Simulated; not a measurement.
# C2H6BNOS: single point in a Gaussian basis

The task is a single point in a Gaussian basis, for C2H6BNOS. SMILES: OBC=NCS.

All numbers are computed with an electronic-structure code, driven from Python. Level of theory: wB97X-V/def2-SVPD.

**1. The structure**

Bond lengths: O1–B2 1.427 Å, B2–C3 1.549 Å, C3–N4 1.264 Å, N4–C5 1.426 Å, C5–S6 1.800 Å, O1–H7 0.984 Å, B2–H8 1.142 Å, C3–H9 1.086 Å, C5–H10 1.071 Å, C5–H11 1.110 Å, S6–H12 1.430 Å. Angles (14 of 15 angles, heavy atoms first): O1–B2–C3 118.7°, B2–C3–N4 123.1°, C3–N4–C5 126.6°, N4–C5–S6 110.5°, O1–B2–H8 120.9°, C3–B2–H8 120.4°, B2–O1–H7 109.1°, B2–C3–H9 117.9°, N4–C3–H9 118.3°, N4–C5–H10 110.4°, N4–C5–H11 105.6°, S6–C5–H10 109.9°, S6–C5–H11 108.7°, C5–S6–H12 93.7°.

Input file c2h6bnos.xyz:

```xyz
12

O    -0.59440    3.12040    0.29160
B    -0.89560    1.74180    0.50680
C    -0.06200    0.67280   -0.24350
N    -0.18150   -0.56750   -0.03340
C     0.51630   -1.61400   -0.70440
S    -0.08760   -3.22170   -0.16410
H     0.04680    3.41990    0.97520
H    -1.71590    1.42760    1.23690
H     0.76110    1.01310   -0.86420
H     0.40270   -1.51860   -1.76510
H     1.57820   -1.51050   -0.39640
H     0.30890   -3.01860    1.19450
```

**2. The script**

energy_c2h6bnos.py reads:

```python
"""Single point of C2H6BNOS in a Gaussian basis."""

from dataclasses import dataclass
from pathlib import Path
import logging
import sys

import dft as az
import numpy as np

logging.basicConfig(stream=sys.stdout, format="%(levelname)s %(message)s")
logger = logging.getLogger("c2h6bnos")
logger.setLevel(logging.INFO)


@dataclass(frozen=True)
class Settings:
    basis: str = "def2-SVPD"


cfg = Settings()

system = az.Crystal.molecule_from_extxyz("c2h6bnos.xyz")

calc = (
    system.calculation()
    .basis(gaussian=cfg.basis)
    .functional(az.LibraryFunctional("wB97X-V"))
    .forces()
    .orbitals()
)
print(calc.to_yaml())
out = calc.run(threads=1, backend="cpu", runs_dir="runs")
data = out.report

logger.info(f"E = {data['free_energy_ev']:.6f} eV = {data['free_energy_ev'] / 27.211386246:.7f} Ha")
print("converged:", data["converged"], " doubts:", data["published_state_doubts"] or "none")

state = data["mean_field"]["state"]
logger.info(f"mean field: {state['energy']['hartree']:.7f} Ha, <S^2> = {abs(state['spin_squared']):.4f}, stability: {state.get('stability', {}).get('kind')}")

symbols = [site.symbol for site in system.cartesian_sites]
logger.info("forces (eV/A)")
for symbol, f in zip(symbols, data["forces_ev_ang"]):
    logger.info(f"  {symbol:2s} {f[0]:9.4f} {f[1]:9.4f} {f[2]:9.4f}")

charges = data["charge_distribution"]
print("dipole moment", round(4.803205 * float(np.linalg.norm(charges["dipole_moment_e_ang"])), 3), "D")
print("Mulliken:", [(s, round(q, 3)) for s, q in zip(symbols, charges["mulliken_charges_e"])])

lines = Path(data["orbitals_path"]).read_text().splitlines()
field_of = lambda key: [line.split("=")[1].strip() for line in lines if line.startswith(key)]
orbitals = [(27.211386 * float(e), s, float(n)) for e, s, n in zip(field_of("Ene="), field_of("Spin="), field_of("Occup="))]
homo = max(e for e, _, n in orbitals if n > 0.5)
lumo = min(e for e, _, n in orbitals if n < 0.5)
for e, spin, n in sorted(orbitals):
    if homo - 6 < e < lumo + 5:
        logger.info(f"{spin:6s} {e:10.3f} eV  occupation {n:.0f}")
```

**3. Running it**

Run with:

```
> python energy_c2h6bnos.py
```

What it wrote:

```text
crystal:
  periodic: [false, false, false]
  atoms:
    - { symbol: O, position_ang: [-0.5944, 3.1204, 0.2916] }
    - { symbol: B, position_ang: [-0.8956, 1.7418, 0.5068] }
    - { symbol: C, position_ang: [-0.062, 0.6728, -0.2435] }
    - { symbol: "N", position_ang: [-0.1815, -0.5675, -0.0334] }
    - { symbol: C, position_ang: [0.5163, -1.614, -0.7044] }
    - { symbol: S, position_ang: [-0.0876, -3.2217, -0.1641] }
    - { symbol: H, position_ang: [0.0468, 3.4199, 0.9752] }
    - { symbol: H, position_ang: [-1.7159, 1.4276, 1.2369] }
    - { symbol: H, position_ang: [0.7611, 1.0131, -0.8642] }
    - { symbol: H, position_ang: [0.4027, -1.5186, -1.7651] }
    - { symbol: H, position_ang: [1.5782, -1.5105, -0.3964] }
    - { symbol: H, position_ang: [0.3089, -3.0186, 1.1945] }
basis:
  gaussian:
    orbitals: def2-SVPD
hamiltonian:
  xc:
    name: wB97X-V
output:
  orbitals: {}
  forces: true

INFO E = -17208.642713 eV = -632.4059553 Ha
converged: True  doubts: none
INFO mean field: -632.4059553 Ha, <S^2> = 0.0000, stability: minimum
INFO forces (eV/A)
INFO   O     0.6063   -1.3210    1.0247
INFO   B     0.9869    1.9810   -0.8149
INFO   C     1.1158   -0.1109   -0.2618
INFO   N    -2.0644   -0.3401    0.7856
INFO   C     1.0534    0.6022    1.5544
INFO   S     0.4967   -0.2240    1.6509
INFO   H    -0.7352    0.0744   -0.7311
INFO   H    -1.3836   -0.4331    1.1682
INFO   H     0.5017    0.4295   -0.9860
INFO   H     0.0403   -0.0902   -1.1154
INFO   H    -0.0318   -0.2085   -0.5366
INFO   H    -0.5860   -0.3594   -1.7381
dipole moment 2.843 D
Mulliken: [('O', -0.535), ('B', -0.179), ('C', 0.255), ('N', -0.226), ('C', 0.423), ('S', -0.305), ('H', 0.2), ('H', 0.444), ('H', -0.25), ('H', -0.118), ('H', 0.04), ('H', 0.25)]
INFO Alpha     -14.641 eV  occupation 2
INFO Alpha     -13.737 eV  occupation 2
INFO Alpha     -13.628 eV  occupation 2
INFO Alpha     -12.357 eV  occupation 2
INFO Alpha     -11.727 eV  occupation 2
INFO Alpha     -11.071 eV  occupation 2
INFO Alpha      -9.544 eV  occupation 2
INFO Alpha      -9.391 eV  occupation 2
INFO Alpha      -0.176 eV  occupation 0
INFO Alpha       1.510 eV  occupation 0
INFO Alpha       1.901 eV  occupation 0
INFO Alpha       2.229 eV  occupation 0
INFO Alpha       2.780 eV  occupation 0
INFO Alpha       2.902 eV  occupation 0
INFO Alpha       3.035 eV  occupation 0
INFO Alpha       3.168 eV  occupation 0
INFO Alpha       3.420 eV  occupation 0
INFO Alpha       4.009 eV  occupation 0
INFO Alpha       4.253 eV  occupation 0
INFO Alpha       4.408 eV  occupation 0
INFO Alpha       4.755 eV  occupation 0
```

Wall time 35 s (1 thread of Arm Neoverse V2, shared host); peak memory 0.71 GiB.

Lines on the test bed's own set-up are left out of the output.

**4. The run's own record**

The report of the run holds:

```tsv
item	value
SCF cycles in all	19
orbitals	178
total energy (eV)	-17208.64271
```

**5. Summary of results**

| quantity | value |
| --- | --- |
| total energy | -17208.6427 eV |
| largest force | 2.358 eV/Å |
| dipole moment | 2.84 D |

In words: Forces reach 2.36 eV/Å, so the atoms aren't at rest. The geometry is a force-field or estimated start, not a minimum of this method, and the basis set is short of its limit. Alpha marks a spatial orbital of a restricted run, filled by both spins. Levels such as HOMO and LUMO are orbital energies: with these approximate functionals they aren't the ionisation energy and electron affinity, and their gap isn't the fundamental gap. Mulliken charges are unreliable in a basis with diffuse functions.
